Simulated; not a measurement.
# Sn2TeO: one candidate of a structure search, part 3 of 3

Where does this trial cell of Sn2TeO go when cell and atoms are let free?

DFT PBE, scalar-relativistic, plane waves, PAW.

### 5 A run with other settings

input.yaml reads:

```yaml
crystal:
  lattice:
    - [4.1980059778, 0.0, 0.0]
    - [0.0, 4.1980059778, 0.0]
    - [0.0, 0.0, 5.9628072693]
  atoms:
    - { symbol: Sn, position: [0.0, 0.0, 0.0] }
    - { symbol: Sn, position: [0.5, 0.5, 0.5] }
    - { symbol: Te, position: [0.5, 0.5, 0.0] }
    - { symbol: O, position: [0.0, 0.0, 0.5] }
basis:
  ecutwfc: "50 eV"
kpoints:
  mp_grid: { grid: [12, 12, 8] }
hamiltonian:
  xc: pbe
scf:
  occupations: { method: gaussian, width: 0.1 }
  max_iter: 50
output:
  forces: true
  eigenvalues: true
  stress: true
```

Started as:

```sh
$ dft run input.yaml --threads 1 --pin off --max-ram 2048MiB --backend cpu --events-out ev --progress --plain --runs-dir out
```

The log of the run:

```text
Warning: basis.ecutwfc = 50 eV is below the records' recommended 420 eV, and the density's cutoff is lower with it unless basis.ecutrho_ratio is high enough to keep the records' density cutoff: compare with a run at a higher cutoff
Warning: RAYON_NUM_THREADS=1 ignored (pool sized by the plan → 1); use --threads N
Engine: dft, aarch64-unknown-linux-gnu
Pseudopotentials: kind: paw
Pseudopotential: Sn, paw, valence charge 14, recommended cutoff 420 eV (normal), Sn.paw
Pseudopotential: Te, paw, valence charge 16, recommended cutoff 420 eV (normal), Te.paw
Pseudopotential: O, paw, valence charge 6, recommended cutoff 420 eV (normal), O.paw
Functional definition: PBE
  parameter kappa = 0.804
  parameter beta = 0.06672455060314922
  exchange = pbe_x(kappa = kappa, mu = beta*pi^2/3)
  correlation = pbe_c(beta = beta)
Crystal: 4 atoms, lattice volume = 105.084 Å³
Basis set: ecut = 50 eV, 91 PW (Γ), exchange–correlation on 20×20×30 points (8 copies of the dense FFT grid, shifted against one another)
Bands: 30, of which v1, the nominal top of the filled ones, is band 25 counted from 1 (24 counted from 0)
Symmetry: 16 space group operations
Space group: P4/mmm (ITA 123), of the structure as read, at distance tolerance 4.7e-5 Å
k-points: 140 of 1152
Non-local potential: Sn, projectors of the file, l = 0: 2, l = 1: 2, l = 2: 2, l = 3: 2
Non-local potential: Te, projectors of the file, l = 0: 2, l = 1: 2, l = 2: 2, l = 3: 2
Non-local potential: O, projectors of the file, l = 0: 2, l = 1: 2, l = 2: 1
PAW form: soft (Blöchl's): semilocal exchange-correlation on the pseudo side does not see the compensation charge
PAW one-centre angular grid: Sn, 590 points (default); XC on 64 Gauss nodes
PAW one-centre angular grid: Te, 590 points (default); XC on 64 Gauss nodes
PAW one-centre angular grid: O, 110 points (default); XC on 64 Gauss nodes
Initial density: superposition of atomic densities (neutral atoms: chi_scale 0, normalization atom), corrected by the library's trained network
Initial wavefunctions: pseudopotential atomic-orbital guess
Functional: x = pbe(κ = 0.804, μ = 0.2195149727645171), c = pbe(β = 0.06672455060314922)
SCF iter   1: F=—  HF=-18535.780226 eV  |F-HF|=—  |Δ(HF+E_count)|=         —  Δρ=1.27e0  dr2=1.69e3  ethr=1.77e-3  ⟨swp⟩=1.0  Hψ=11818  notcnv=0
preconditioner: auto → LDOS  [metal: Δε(μ)=0.010 eV  Ē_g=9.697 eV  σ=0.100 eV  W_gap=0.06  n_scr=28 (ndim 8)  ℏωp=25.6 eV  f_vac=0.183  D(μ)=3.52/eV (n_scr^D=28)  β→1.0]
SCF iter   2: F=—  HF=-17787.984069 eV  |F-HF|=—  |Δ(HF+E_count)|=    7.48e2  Δρ=3.10e-1  dr2=1.83e2  ethr=1.77e-3  ⟨swp⟩=7.6  Hψ=28347  notcnv=0  defer=81
SCF iter   3: F=—  HF=-17676.248506 eV  |F-HF|=—  |Δ(HF+E_count)|=    1.12e2  Δρ=4.06e-2  dr2=4.90e0  ethr=1.77e-3  ⟨swp⟩=5.6  Hψ=16204  notcnv=0  defer=61
SCF iter   4: F=—  HF=-17674.545721 eV  |F-HF|=—  |Δ(HF+E_count)|=    1.70e0  Δρ=1.36e-2  dr2=6.82e-1  ethr=1.77e-3  ⟨swp⟩=3.5  Hψ=10040  notcnv=0  defer=68
SCF iter   5: F=—  HF=-17674.445402 eV  |F-HF|=—  |Δ(HF+E_count)|=   1.00e-1  Δρ=2.59e-3  dr2=2.47e-2  ethr=1.36e-3  ⟨swp⟩=1.6  Hψ=5501  notcnv=0  defer=57
SCF iter   6: F=—  HF=-17674.440577 eV  |F-HF|=—  |Δ(HF+E_count)|=   4.83e-3  Δρ=6.02e-4  dr2=4.53e-4  ethr=4.94e-5  ⟨swp⟩=2.1  Hψ=5283  notcnv=0  defer=58
SCF iter   7: F=—  HF=-17674.440613 eV  |F-HF|=—  |Δ(HF+E_count)|=   3.63e-5  Δρ=1.24e-4  dr2=2.94e-5  ethr=9.07e-7  ⟨swp⟩=2.4  Hψ=7515  notcnv=0  defer=58
SCF iter   8: F=—  HF=-17673.862532 eV  |F-HF|=—  |Δ(HF+E_count)|=   5.78e-1  Δρ=5.10e-4  dr2=7.72e-4  ethr=5.88e-8  ⟨swp⟩=3.5  Hψ=9681  notcnv=0  defer=59
SCF iter   9: F=—  HF=-17673.862531 eV  |F-HF|=—  |Δ(HF+E_count)|=   9.84e-7  Δρ=5.07e-4  dr2=7.63e-4  ethr=5.88e-8  ⟨swp⟩=1.0  Hψ=4142  notcnv=0  defer=59
SCF iter  10: F=—  HF=-17673.862529 eV  |F-HF|=—  |Δ(HF+E_count)|=   1.66e-6  Δρ=5.00e-4  dr2=7.39e-4  ethr=5.88e-8  ⟨swp⟩=1.0  Hψ=4139  notcnv=0  defer=60
SCF iter  11: F=—  HF=-17673.862526 eV  |F-HF|=—  |Δ(HF+E_count)|=   3.47e-6  Δρ=4.92e-4  dr2=7.15e-4  ethr=5.88e-8  ⟨swp⟩=1.0  Hψ=4136  notcnv=0  defer=60
SCF iter  12: F=—  HF=-17673.862521 eV  |F-HF|=—  |Δ(HF+E_count)|=   4.95e-6  Δρ=4.80e-4  dr2=6.81e-4  ethr=5.88e-8  ⟨swp⟩=1.1  Hψ=4151  notcnv=0  defer=60
SCF iter  13: F=—  HF=-17673.862537 eV  |F-HF|=—  |Δ(HF+E_count)|=   1.59e-5  Δρ=5.19e-4  dr2=7.93e-4  ethr=5.88e-8  ⟨swp⟩=1.0  Hψ=4157  notcnv=0  defer=60
SCF iter  14: F=—  HF=-17673.862487 eV  |F-HF|=—  |Δ(HF+E_count)|=   5.01e-5  Δρ=3.82e-4  dr2=4.36e-4  ethr=5.88e-8  ⟨swp⟩=1.3  Hψ=4224  notcnv=0  defer=60
SCF iter  15: F=—  HF=-17673.862428 eV  |F-HF|=—  |Δ(HF+E_count)|=   5.87e-5  Δρ=6.20e-5  dr2=1.18e-5  ethr=5.88e-8  ⟨swp⟩=2.4  Hψ=6095  notcnv=0  defer=60
SCF iter  16: F=-17673.862426 eV  HF=-17673.862426 eV  |F-HF|=7.64e-11  |Δ(HF+E_count)|=   1.62e-6  Δρ=5.92e-6  dr2=3.80e-8  ethr=2.00e-10  ⟨swp⟩=7.5  Hψ=19932  notcnv=0
the search or the solves at the SCF's close seem to have found levels that the self-consistency loop had missed (the run counts 9). By its estimate they hold under 1e-12 electrons; where the run keeps them, the occupations were computed again with them
Error: refused after 16 iterations: one_centre_occupation = 2.61e0 (threshold 2.00e0); read on the Te atom at site 2 (counted from 0), in its partial waves of l = 0. The loop had accepted its state. The figure is how many electrons the atom's PAW partial-wave expansion lays in one spin orbital inside its sphere. Of a state that the partial waves describe, at an atom whose sphere does not reach far into another's, it is at most what a level can hold: about one, and more with the corrected tetrahedra; the threshold leaves room over one. Most likely the run has filled a ghost state, a level that the dataset's projectors bind and the atom lacks (a dataset that is sound under one functional can have one under another), or spheres, of atoms or of an atom and its images, overlap so deeply that the expansion counts electrons twice. The SCF's residuals do not see that, and the energy, the forces and the levels can be wrong by many eV: no result is given. To try: another dataset for the element (`hamiltonian.pseudopotentials`: `source: dft` if the run read another table, another `kind`, or another file under `paw`); where atoms stand so close that spheres overlap deeply, one of a smaller sphere or a norm-conserving one, and a check of the cell and the positions; where they do not, in a run that starts from atoms and not from what this one saved, a damped mixing, which may end on a state that leaves the ghost empty: `scf.mixing.preconditioner: none` with `scf.mixing.beta` at its default or smaller; at another step of the mixing, smaller or larger, or under a restart policy an SCF can converge to a state of higher free energy: the input reference at `scf.mixing.restart` says how to compare two converged runs, both of this deck on this dataset (the refused run is not one); this check reads filled levels alone, so hold a damped run's empty levels and gap against another dataset's. If no spheres overlap deeply and the dataset is of this program's library, report it, with the deck
```

It took 4.5 s on 1 thread of Arm Neoverse V1, shared host; peak memory 0.28 GiB.

### 6 Diagnosis

The SCF settled after 16 cycles, but the program rejected the state: the PAW expansion on Te puts 2.61 electrons into one spin orbital, where Pauli's rule allows one and the program refuses over 2. Such a state lies outside what the potentials can describe, so there is no result.

In the input, basis.ecutwfc is 50 eV. With so few plane waves the basis is incomplete by a wide margin. The potentials' recommended cutoff is 420 eV.

Remedy: set basis.ecutwfc to 420.

### 7 Results

The summary covers parts 1 to 3. Changes of volume or cell count from the first structure of part 1.

```
                                                                       quantity                                                                      value
                                         symmetry at the end (tolerance 0.05 Å)                                               space group P4/mmm (No. 123)
                                                              conventional cell  a = 4.198 Å, b = 4.198 Å, c = 5.963 Å, α = 90.00°, β = 90.00°, γ = 90.00°
                                                                         volume                                                              26.27 Å³/atom
energy over the elements (uncorrected; H, N, O, F and Cl as molecules), grey Sn                                                              -0.05 eV/atom
                                                                gap on the mesh                                                               none (metal)
```

The space group P4/mmm (No. 123) is kept, and the volume per atom grows by 3.6 % from the first guess. The formation energy of this structure is too near zero to say whether it is bound against the elements. No finished test with a distortion of lower symmetry is shown, so the end may be a saddle point. Spin-orbit coupling is left out for Te.
